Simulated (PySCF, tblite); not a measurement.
# C6H12O3S, a cluster of ions as drawn: infrared bands, interaction energy, NMR shifts and core binding energies

Wanted: the infrared bands, interaction energy, NMR shifts and core binding energies for `C=C[C+](C)C` with `CS(=O)(=O)[O-]`.

Programs: tblite 0.8.0 and PySCF 2.14.0. All values are calculated, for the isolated system unless a continuum is named. Atoms count from 0, parts from 1.

## 1. Starting point

22 atoms, charge 0, multiplicity 1; geometry: rigid parts in contact. Parts: 1 = atoms 0–13, `C=C[C+](C)C`, charge 1; 2 = atoms 14–21, `CS(=O)(=O)[O-]`, charge -1.

## 2. Docking the parts with GFN2-xTB

Job settings and geometry (Å):

```
{"job": {"kind": "dock", "xc": "GFN2-xTB", "basis": "xTB"}, "charge": 0, "multiplicity": 1, "parts": [{"atoms": "0-13", "charge": 1, "multiplicity": 1}, {"atoms": "14-21", "charge": -1, "multiplicity": 1}]}
C      1.971217    -0.813600    -0.316961
C      1.168422     0.221430     0.002515
C     -0.253405     0.181851     0.058205
C     -0.954014     1.419960     0.368896
C     -1.034120    -1.022322    -0.166521
H      3.043024    -0.691811    -0.326827
H      1.605612    -1.794581    -0.576746
H      1.625817     1.174990     0.237234
H     -0.857247     2.094154    -0.492026
H     -0.474789     1.964674     1.185585
H     -2.013200     1.278034     0.568320
H     -0.495074    -1.834222    -0.644207
H     -1.953899    -0.798187    -0.710474
H     -1.378344    -1.380370     0.813006
C     -0.584007    -1.270210     3.135638
S      0.473119    -2.716424     2.699306
O     -0.154976    -3.283498     1.505878
O      1.797059    -2.143152     2.456590
O      0.409212    -3.586213     3.873994
H     -0.525704    -0.563440     2.319412
H     -1.594378    -1.631012     3.269855
H     -0.195589    -0.844573     4.050505
```

Level: GFN2-xTB search for minima from random contacts, gas phase.

Command:

```bash
$ OMP_NUM_THREADS=1 python cluster_run.py task.json out
```

The driver reads the jobs from task.json and runs them one after another.

Log:

```text
step      E/eV     max force
  0    -932.85242    1.149
  1    -932.88590    0.424
  2    -932.89921    0.389
  3    -932.94034    0.344
  4    -932.95533    0.374
  5    -932.97952    0.523
  6    -933.01330    0.594
  7    -933.08464    1.168
  8    -933.19224    1.663
  9    -933.33458    1.500
 10    -933.53176    1.188
 11    -933.71701    1.256
 12    -933.95280    1.949
 13    -934.26122    2.815
 14    -934.19224    4.288
 15    -934.58914    2.810
 16    -934.78372    1.969
 17    -935.01240    1.375
 18    -935.18846    1.133
 19    -935.27428    0.757
 20    -935.37203    0.599
 21    -935.44060    0.578
 22    -935.49582    0.463
 23    -935.54862    0.477
 24    -935.60306    0.583
 25    -935.65434    0.497
 26    -935.69131    0.485
 27    -935.71657    0.389
 28    -935.73529    0.329
 29    -935.75364    0.367
 30    -935.77517    0.326
 31    -935.79813    0.349
 32    -935.82068    0.371
 33    -935.84191    0.395
 34    -935.86363    0.506
 35    -935.88868    0.390
 36    -935.91588    0.340
 37    -935.93899    0.323
 38    -935.95478    0.279
 39    -935.96591    0.313
 40    -935.97335    0.200
 41    -935.97778    0.149
 42    -935.98052    0.121
 43    -935.98243    0.083
 44    -935.98415    0.100
 45    -935.98571    0.103
 46    -935.98712    0.101
 47    -935.98856    0.111
 48    -935.99017    0.130
 49    -935.99192    0.119
 50    -935.99371    0.096
 51    -935.99548    0.100
 52    -935.99720    0.096
 53    -935.99881    0.092
 54    -936.00023    0.091
 55    -936.00156    0.081
 56    -936.00299    0.098
 57    -936.00459    0.111
 58    -936.00621    0.097
 59    -936.00786    0.083
 60    -936.00960    0.089
 61    -936.01157    0.097
 62    -936.01368    0.097
 63    -936.01573    0.109
 64    -936.01752    0.082
 65    -936.01912    0.098
 66    -936.02053    0.097
 67    -936.02172    0.091
 68    -936.02276    0.106
 69    -936.02381    0.091
 70    -936.02491    0.057
 71    -936.02561    0.061
 72    -936.02637    0.061
 73    -936.02715    0.060
 74    -936.02804    0.061
 75    -936.02880    0.072
 76    -936.02938    0.068
 77    -936.02985    0.057
 78    -936.03031    0.044
 79    -936.03071    0.035
 80    -936.03098    0.033
 81    -936.03121    0.030
 82    -936.03150    0.037
 83    -936.03186    0.039
 84    -936.03222    0.050
 85    -936.03251    0.052
 86    -936.03288    0.046
 87    -936.03336    0.048
 88    -936.03386    0.050
 89    -936.03426    0.036
 90    -936.03463    0.037
 91    -936.03509    0.051
 92    -936.03565    0.059
 93    -936.03616    0.042
 94    -936.03653    0.043
 95    -936.03684    0.049
 96    -936.03722    0.047
 97    -936.03768    0.049
 98    -936.03802    0.053
 99    -936.03831    0.043
100    -936.03856    0.031
101    -936.03886    0.026
102    -936.03906    0.022
103    -936.03919    0.024
104    -936.03928    0.029
105    -936.03939    0.031
106    -936.03955    0.028
107    -936.03975    0.030
108    -936.03995    0.036
109    -936.04016    0.037
110    -936.04037    0.036
111    -936.04056    0.030
112    -936.04069    0.032
113    -936.04081    0.027
114    -936.04095    0.022
115    -936.04106    0.023
116    -936.04116    0.029
117    -936.04126    0.025
118    -936.04138    0.024
119    -936.04150    0.025
120    -936.04162    0.028
121    -936.04176    0.035
122    -936.04189    0.027
123    -936.04202    0.024
124    -936.04213    0.019
125    -936.04224    0.037
126    -936.04236    0.043
127    -936.04247    0.034
128    -936.04256    0.019
129    -936.04263    0.017
130    -936.04268    0.017
131    -936.04277    0.020
132    -936.04285    0.021
133    -936.04294    0.022
134    -936.04301    0.018
135    -936.04307    0.015
136    -936.04312    0.017
137    -936.04316    0.016
138    -936.04319    0.013

distinct minima (kcal/mol above the lowest): 0.00 29.74 30.72
binding energy -159.146 kcal/mol
```

Hardware: 1 thread of Arm Neoverse N1, shared host.

Relaxation path:

```
step  energy from step 0 (eV)  largest force (eV/Å)
   0                   0.0000                1.1492
   5                  -0.1271                0.5225
  10                  -0.6793                1.1879
  15                  -1.7367                2.8099
  20                  -2.5196                0.5986
  25                  -2.8019                0.4970
  30                  -2.9227                0.3258
  35                  -3.0363                0.3893
  40                  -3.1209                0.2002
  45                  -3.1333                0.1032
  50                  -3.1413                0.0962
  55                  -3.1491                0.0812
  60                  -3.1572                0.0885
  65                  -3.1667                0.0978
  70                  -3.1725                0.0568
  75                  -3.1764                0.0713
  80                  -3.1786                0.0336
  85                  -3.1801                0.0516
  90                  -3.1822                0.0381
  95                  -3.1844                0.0493
 100                  -3.1861                0.0312
 105                  -3.1870                0.0313
 110                  -3.1880                0.0356
 115                  -3.1886                0.0231
 120                  -3.1892                0.0283
 125                  -3.1898                0.0370
 130                  -3.1903                0.0179
 135                  -3.1906                0.0154
 138                  -3.1908                0.0127
```

Distances of close pairs at the start and the end, largest changes first:

```
   bond  before (Å)  after (Å)  change (Å)
 C0–O17       3.081      1.428      -1.653
  C0–C1       1.348      1.497      +0.149
S15–O17       1.463      1.599      +0.136
  C1–C2       1.423      1.331      -0.093
  C2–C4       1.453      1.501      +0.048
C14–S15       1.844      1.801      -0.043
  C2–C3       1.456      1.499      +0.043
S15–O18       1.463      1.424      -0.039
```

Bonds that formed: C0–O17.

Contacts between the parts in the structure taken on (a selection, picked against the atoms' radii; other short pairs can be missing):

```
    atoms  distance (Å)  kind (by distance and angle)  angle (°)
 C0···O17          1.43              bonding distance          –
H13···O16          2.26            weak hydrogen bond        151
```

Minima and a leading contact of each: 0.00 kcal/mol, C0···O17 1.43 Å (bond); 29.74 kcal/mol, H8···O17 0.98 Å (bond); 30.72 kcal/mol, H12···O16 0.98 Å (bond).

## 3. Harmonic vibrations: GFN2-xTB

Job settings and geometry (Å):

```
{"job": {"kind": "ir", "xc": "GFN2-xTB", "basis": "xTB"}, "charge": 0, "multiplicity": 1, "parts": [{"atoms": "0-13", "charge": 1, "multiplicity": 1}, {"atoms": "14-21", "charge": -1, "multiplicity": 1}]}
C      1.655660    -1.291383     0.611694
C      0.883383    -0.008748     0.602128
C     -0.308107     0.178834     0.040378
C     -0.983000     1.516614     0.088915
C     -1.060965    -0.893899    -0.690780
H      2.671273    -1.132005     0.236127
H      1.159334    -2.061107     0.018025
H      1.368138     0.808466     1.120639
H     -1.175575     1.871195    -0.922815
H     -0.375320     2.254218     0.606663
H     -1.944497     1.434362     0.595277
H     -0.611030    -1.072825    -1.666741
H     -2.094003    -0.593475    -0.845604
H     -1.046412    -1.829421    -0.135009
C     -0.328418    -1.249607     3.394409
S      0.584450    -2.568315     2.575846
O     -0.222593    -3.120490     1.527729
O      1.829448    -1.795351     1.936340
O      1.104303    -3.442639     3.573068
H     -0.676655    -0.559867     2.638218
H     -1.155989    -1.707659     3.918729
H      0.351309    -0.775419     4.087941
```

Method: GFN2-xTB harmonic vibrations, gas phase.

Log:

```text
mode    cm-1     km/mol
  1      32.2      2.82
  2      71.3      0.95
  3      89.1      3.68
  4     120.8      0.75
  5     152.9      1.36
  6     155.3      4.83
  7     174.4      0.53
  8     211.0      2.21
  9     255.6      0.29
 10     291.9      0.58
 11     311.4      3.12
 12     333.6      5.26
 13     396.7      9.94
 14     435.6     20.99
 15     461.2     43.15
 16     477.8    120.98
 17     513.0      2.54
 18     535.7     30.48
 19     676.1    123.28
 20     732.8    247.30
 21     808.8      2.97
 22     841.7    105.15
 23     851.0     14.09
 24     862.2     10.92
 25     962.8     28.32
 26     984.3      1.33
 27     993.1      3.35
 28    1018.3    157.36
 29    1052.7     19.06
 30    1072.2     17.48
 31    1126.5    280.11
 32    1130.8     18.64
 33    1193.7     18.64
 34    1230.2     24.31
 35    1258.5     60.43
 36    1283.5    414.52
 37    1296.5    147.01
 38    1338.5      5.39
 39    1400.2     14.65
 40    1407.1     10.30
 41    1417.9      4.98
 42    1424.1     10.10
 43    1435.5      7.90
 44    1475.7      6.39
 45    1482.6      3.42
 46    1482.9      5.93
 47    1495.0      2.09
 48    1726.1     29.39
 49    2935.1     19.14
 50    2976.5     10.37
 51    3002.3     18.24
 52    3010.2     20.96
 53    3019.3     20.50
 54    3041.4      1.68
 55    3044.5     12.02
 56    3049.2     31.76
 57    3059.1     49.39
 58    3070.4      0.96
 59    3091.5      0.38
 60    3098.1      1.47
```

The strongest bands and the atoms that carry them:

```
cm⁻¹  km/mol                         atoms
 676   123.3  O17 37 %, S15 19 %, C14 16 %
 733   247.3  S15 42 %, C14 27 %, O17 11 %
1018   157.4             C0 43 %, O17 41 %
1126   280.1  O16 41 %, O18 28 %, S15 25 %
1284   414.5  S15 35 %, O18 28 %, O16 14 %
1296   147.0              H6 25 %, H5 20 %
```

Strongest bands of the parts alone (cm⁻¹, km/mol): part 1: 1248 (150), 1301 (280), 1585 (191); part 2: 668 (262), 1155 (604), 1155 (604).

On forming the cluster at 298.15 K and 1 atm (harmonic, kcal/mol): zero-point energy +5.09, all enthalpy terms beyond the electronic energy +4.93, −TΔS +12.32.

## 4. Interaction energy: PBE0-D3(BJ)/def2-SVP

The job, as its differences from that of step 3:

```diff
@@ -1,2 +1,2 @@
-{"job": {"kind": "ir", "xc": "GFN2-xTB", "basis": "xTB"}, "charge": 0, "multiplicity": 1, "parts": [{"atoms": "0-13", "charge": 1, "multiplicity": 1}, {"atoms": "14-21", "charge": -1, "multiplicity": 1}]}
+{"job": {"kind": "inter", "xc": "PBE0", "basis": "def2-SVP", "disp": "d3bj", "pairs": false}, "charge": 0, "multiplicity": 1, "parts": [{"atoms": "0-13", "charge": 1, "multiplicity": 1}, {"atoms": "14-21", "charge": -1, "multiplicity": 1}]}
 C      1.655660    -1.291383     0.611694
```

With the program's defaults for keys left out, this is: PBE0-D3(BJ)/def2-SVP interaction energy, counterpoise and uncorrected, gas phase.

Log:

```text
part 1, own basis, geometry of the cluster
coarse grid: 11016 points
cycle   1  E = -195.1280402312  dE =  5.975e-01  |g| = 3.286e-01  |ddm| = 3.637e+00
cycle   2  E = -195.0696022149  dE =  5.844e-02  |g| = 5.465e-01  |ddm| = 9.100e-01
cycle   3  E = -195.1502437224  dE = -8.064e-02  |g| = 1.812e-01  |ddm| = 6.366e-01
cycle   4  E = -195.1596431961  dE = -9.399e-03  |g| = 3.496e-02  |ddm| = 1.948e-01
cycle   5  E = -195.1599495049  dE = -3.063e-04  |g| = 7.207e-03  |ddm| = 3.764e-02
cycle   6  E = -195.1599621900  dE = -1.269e-05  |g| = 2.339e-03  |ddm| = 8.378e-03
cycle   7  E = -195.1599635916  dE = -1.402e-06  |g| = 5.002e-04  |ddm| = 2.774e-03
final grid: 104392 points
cycle   8  E = -195.1906820645  dE = -3.100e-05  |g| = 6.310e-03  |ddm| = 3.230e-02
cycle   9  E = -195.1906827970  dE = -7.325e-07  |g| = 6.170e-03  |ddm| = 1.229e-02
cycle  10  E = -195.1906926489  dE = -9.852e-06  |g| = 1.133e-03  |ddm| = 6.502e-03
cycle  11  E = -195.1906930169  dE = -3.680e-07  |g| = 3.294e-04  |ddm| = 1.378e-03
cycle  12  E = -195.1906930461  dE = -2.919e-08  |g| = 1.028e-04  |ddm| = 3.685e-04
cycle  13  E = -195.1906930489  dE = -2.819e-09  |g| = 1.485e-05  |ddm| = 1.170e-04
cycle  14  E = -195.1906930489  dE = -5.366e-11  |g| = 4.056e-06  |ddm| = 1.952e-05
converged SCF energy = -195.1906930489

part 2, own basis, geometry of the cluster
coarse grid: 7832 points
cycle   1  E = -662.5696692953  dE =  1.333e+00  |g| = 1.330e+00  |ddm| = 3.320e+00
cycle   2  E = -661.8989971930  dE =  6.707e-01  |g| = 2.279e+00  |ddm| = 4.048e+00
cycle   3  E = -662.8884049105  dE = -9.894e-01  |g| = 2.955e-01  |ddm| = 3.087e+00
cycle   4  E = -662.9049541198  dE = -1.655e-02  |g| = 1.265e-01  |ddm| = 4.109e-01
cycle   5  E = -662.9075585928  dE = -2.604e-03  |g| = 4.575e-02  |ddm| = 1.506e-01
cycle   6  E = -662.9080055157  dE = -4.469e-04  |g| = 6.464e-03  |ddm| = 4.888e-02
cycle   7  E = -662.9080149784  dE = -9.463e-06  |g| = 1.752e-03  |ddm| = 8.186e-03
final grid: 72696 points
cycle   8  E = -662.9964905973  dE = -9.747e-06  |g| = 1.066e-02  |ddm| = 2.556e-02
cycle   9  E = -662.9964678105  dE =  2.279e-05  |g| = 1.482e-02  |ddm| = 2.451e-02
cycle  10  E = -662.9965147706  dE = -4.696e-05  |g| = 2.069e-03  |ddm| = 1.523e-02
cycle  11  E = -662.9965156335  dE = -8.629e-07  |g| = 3.294e-04  |ddm| = 2.195e-03
cycle  12  E = -662.9965156538  dE = -2.023e-08  |g| = 1.250e-04  |ddm| = 4.313e-04
cycle  13  E = -662.9965156566  dE = -2.840e-09  |g| = 3.454e-05  |ddm| = 1.410e-04
cycle  14  E = -662.9965156569  dE = -2.522e-10  |g| = 5.726e-06  |ddm| = 3.544e-05
converged SCF energy = -662.9965156569

part 1, own basis, relaxed alone
coarse grid: 11016 points
cycle   1  E = -195.1956151879  dE =  6.789e-01  |g| = 3.217e-01  |ddm| = 3.671e+00
cycle   2  E = -195.1842372595  dE =  1.138e-02  |g| = 3.932e-01  |ddm| = 7.470e-01
cycle   3  E = -195.2199741273  dE = -3.574e-02  |g| = 7.986e-02  |ddm| = 3.637e-01
cycle   4  E = -195.2215345001  dE = -1.560e-03  |g| = 3.250e-02  |ddm| = 1.058e-01
cycle   5  E = -195.2218315617  dE = -2.971e-04  |g| = 6.365e-03  |ddm| = 3.509e-02
cycle   6  E = -195.2218419467  dE = -1.038e-05  |g| = 1.172e-03  |ddm| = 6.817e-03
cycle   7  E = -195.2218422651  dE = -3.184e-07  |g| = 3.210e-04  |ddm| = 1.404e-03
final grid: 104392 points
cycle   8  E = -195.2512654008  dE = -2.854e-05  |g| = 6.279e-03  |ddm| = 3.043e-02
cycle   9  E = -195.2512665938  dE = -1.193e-06  |g| = 6.001e-03  |ddm| = 1.213e-02
cycle  10  E = -195.2512763341  dE = -9.740e-06  |g| = 5.854e-04  |ddm| = 6.170e-03
cycle  11  E = -195.2512764171  dE = -8.302e-08  |g| = 2.166e-04  |ddm| = 7.503e-04
cycle  12  E = -195.2512764306  dE = -1.354e-08  |g| = 3.234e-05  |ddm| = 2.306e-04
cycle  13  E = -195.2512764309  dE = -2.273e-10  |g| = 1.460e-05  |ddm| = 4.872e-05
converged SCF energy = -195.2512764309

part 2, own basis, relaxed alone
coarse grid: 7832 points
cycle   1  E = -662.6190734461  dE =  1.330e+00  |g| = 1.292e+00  |ddm| = 3.341e+00
cycle   2  E = -662.1804459762  dE =  4.386e-01  |g| = 2.012e+00  |ddm| = 3.039e+00
cycle   3  E = -662.9239432427  dE = -7.435e-01  |g| = 1.690e-01  |ddm| = 1.998e+00
cycle   4  E = -662.9305969305  dE = -6.654e-03  |g| = 4.316e-02  |ddm| = 2.220e-01
cycle   5  E = -662.9310259872  dE = -4.291e-04  |g| = 1.383e-02  |ddm| = 5.127e-02
cycle   6  E = -662.9310729575  dE = -4.697e-05  |g| = 1.329e-03  |ddm| = 1.644e-02
cycle   7  E = -662.9310733380  dE = -3.804e-07  |g| = 2.090e-04  |ddm| = 1.530e-03
final grid: 72696 points
cycle   8  E = -663.0196285068  dE = -1.412e-05  |g| = 8.753e-03  |ddm| = 2.357e-02
cycle   9  E = -663.0196141185  dE =  1.439e-05  |g| = 1.197e-02  |ddm| = 1.907e-02
cycle  10  E = -663.0196448565  dE = -3.074e-05  |g| = 1.303e-03  |ddm| = 1.148e-02
cycle  11  E = -663.0196451969  dE = -3.404e-07  |g| = 1.637e-04  |ddm| = 1.317e-03
cycle  12  E = -663.0196452025  dE = -5.650e-09  |g| = 6.740e-05  |ddm| = 2.284e-04
cycle  13  E = -663.0196452034  dE = -8.824e-10  |g| = 2.442e-05  |ddm| = 7.768e-05
converged SCF energy = -663.0196452034

cluster
final grid: 177088 points
cycle   1  E = -858.4582639519  dE = -3.419e-01  |g| = 4.505e-01  |ddm| = 2.453e+00
cycle   2  E = -858.4102329770  dE =  4.803e-02  |g| = 6.825e-01  |ddm| = 1.383e+00
cycle   3  E = -858.5070581362  dE = -9.683e-02  |g| = 1.078e-01  |ddm| = 6.831e-01
cycle   4  E = -858.5093194549  dE = -2.261e-03  |g| = 3.259e-02  |ddm| = 1.351e-01
cycle   5  E = -858.5095062892  dE = -1.868e-04  |g| = 1.492e-02  |ddm| = 4.341e-02
cycle   6  E = -858.5095500757  dE = -4.379e-05  |g| = 3.342e-03  |ddm| = 1.633e-02
cycle   7  E = -858.5095523559  dE = -2.280e-06  |g| = 1.249e-03  |ddm| = 4.703e-03
cycle   8  E = -858.5095526817  dE = -3.258e-07  |g| = 4.475e-04  |ddm| = 1.585e-03
cycle   9  E = -858.5095527237  dE = -4.195e-08  |g| = 1.051e-04  |ddm| = 5.374e-04
cycle  10  E = -858.5095527260  dE = -2.315e-09  |g| = 3.096e-05  |ddm| = 1.529e-04
cycle  11  E = -858.5095527261  dE = -1.160e-10  |g| = 2.189e-05  |ddm| = 4.319e-05
converged SCF energy = -858.5095527261

part 1 in the basis of the cluster
final grid: 177088 points
cycle   1  E = -195.1920171873  dE = -1.344e-03  |g| = 3.121e-03  |ddm| = 3.041e-01
cycle   2  E = -195.1920186917  dE = -1.504e-06  |g| = 2.688e-03  |ddm| = 1.391e-02
cycle   3  E = -195.1920190058  dE = -3.141e-07  |g| = 2.538e-03  |ddm| = 5.427e-03
cycle   4  E = -195.1920209293  dE = -1.923e-06  |g| = 3.031e-04  |ddm| = 2.553e-03
cycle   5  E = -195.1920209532  dE = -2.385e-08  |g| = 7.068e-05  |ddm| = 4.321e-04
cycle   6  E = -195.1920209545  dE = -1.302e-09  |g| = 1.301e-05  |ddm| = 7.225e-05
cycle   7  E = -195.1920209545  dE = -4.627e-11  |g| = 4.244e-06  |ddm| = 1.818e-05
converged SCF energy = -195.1920209545

part 2 in the basis of the cluster
final grid: 177088 points
cycle   1  E = -663.0121132036  dE = -1.560e-02  |g| = 4.563e-02  |ddm| = 8.295e-01
cycle   2  E = -663.0118206478  dE =  2.926e-04  |g| = 6.514e-02  |ddm| = 1.320e-01
cycle   3  E = -663.0126172850  dE = -7.966e-04  |g| = 1.379e-02  |ddm| = 7.239e-02
cycle   4  E = -663.0126538350  dE = -3.655e-05  |g| = 3.924e-03  |ddm| = 1.635e-02
cycle   5  E = -663.0126563930  dE = -2.558e-06  |g| = 1.836e-03  |ddm| = 5.451e-03
cycle   6  E = -663.0126570745  dE = -6.815e-07  |g| = 1.870e-04  |ddm| = 1.898e-03
cycle   7  E = -663.0126570796  dE = -5.165e-09  |g| = 1.156e-04  |ddm| = 2.752e-04
cycle   8  E = -663.0126570821  dE = -2.492e-09  |g| = 3.077e-05  |ddm| = 1.342e-04
cycle   9  E = -663.0126570823  dE = -2.098e-10  |g| = 3.954e-06  |ddm| = 4.436e-05
converged SCF energy = -663.0126570823

Interaction energy (kcal/mol)
  counterpoise     -195.498
  uncorrected      -206.471
  dispersion part    -4.186
  deformation        52.517
  binding          -142.981

Decomposition of the uncorrected value (kcal/mol)
  electrostatic    -251.986
  Pauli             296.406
  orbital          -246.705
  dispersion         -4.186

Charge of each part in the cluster: 0.477 -0.477
```

Run time: 2.3 min. Hardware: 1 thread of Arm Neoverse N1, shared host; peak memory 0.6 GiB.

Contacts at this geometry (a selection, picked against the atoms' radii; other short pairs can be missing):

```
    atoms  distance (Å)  kind (by distance and angle)  angle (°)
 C0···O17          1.43              bonding distance          –
H13···O16          2.26            weak hydrogen bond        151
```

The decomposition goes in steps from the parts' own densities: electrostatics between them unchanged, then the rise on making their orbitals orthogonal (called Pauli here; it holds the exchange-correlation between the parts too, so it can be small or negative at long range), then orbital relaxation, then the dispersion term. Charges of the parts share the cluster's density out in proportion to the parts' own densities.

The SCF energies in the log hold no dispersion term; the tabulated energies do.

The parts:

```
part          SMILES  deformation (kcal/mol)  HOMO alone (eV)  charge in the cluster (e)
   1     C=C[C+](C)C                   38.00           -14.25                      0.477
   2  CS(=O)(=O)[O-]                   14.52            -1.34                     -0.477
```

At this geometry C0 and O17 of different parts are bonded (1.43 Å), so this energy is mostly that of cutting a chemical bond between strained fragments, not an intermolecular interaction.

(Part 1 of 4 ends here.)
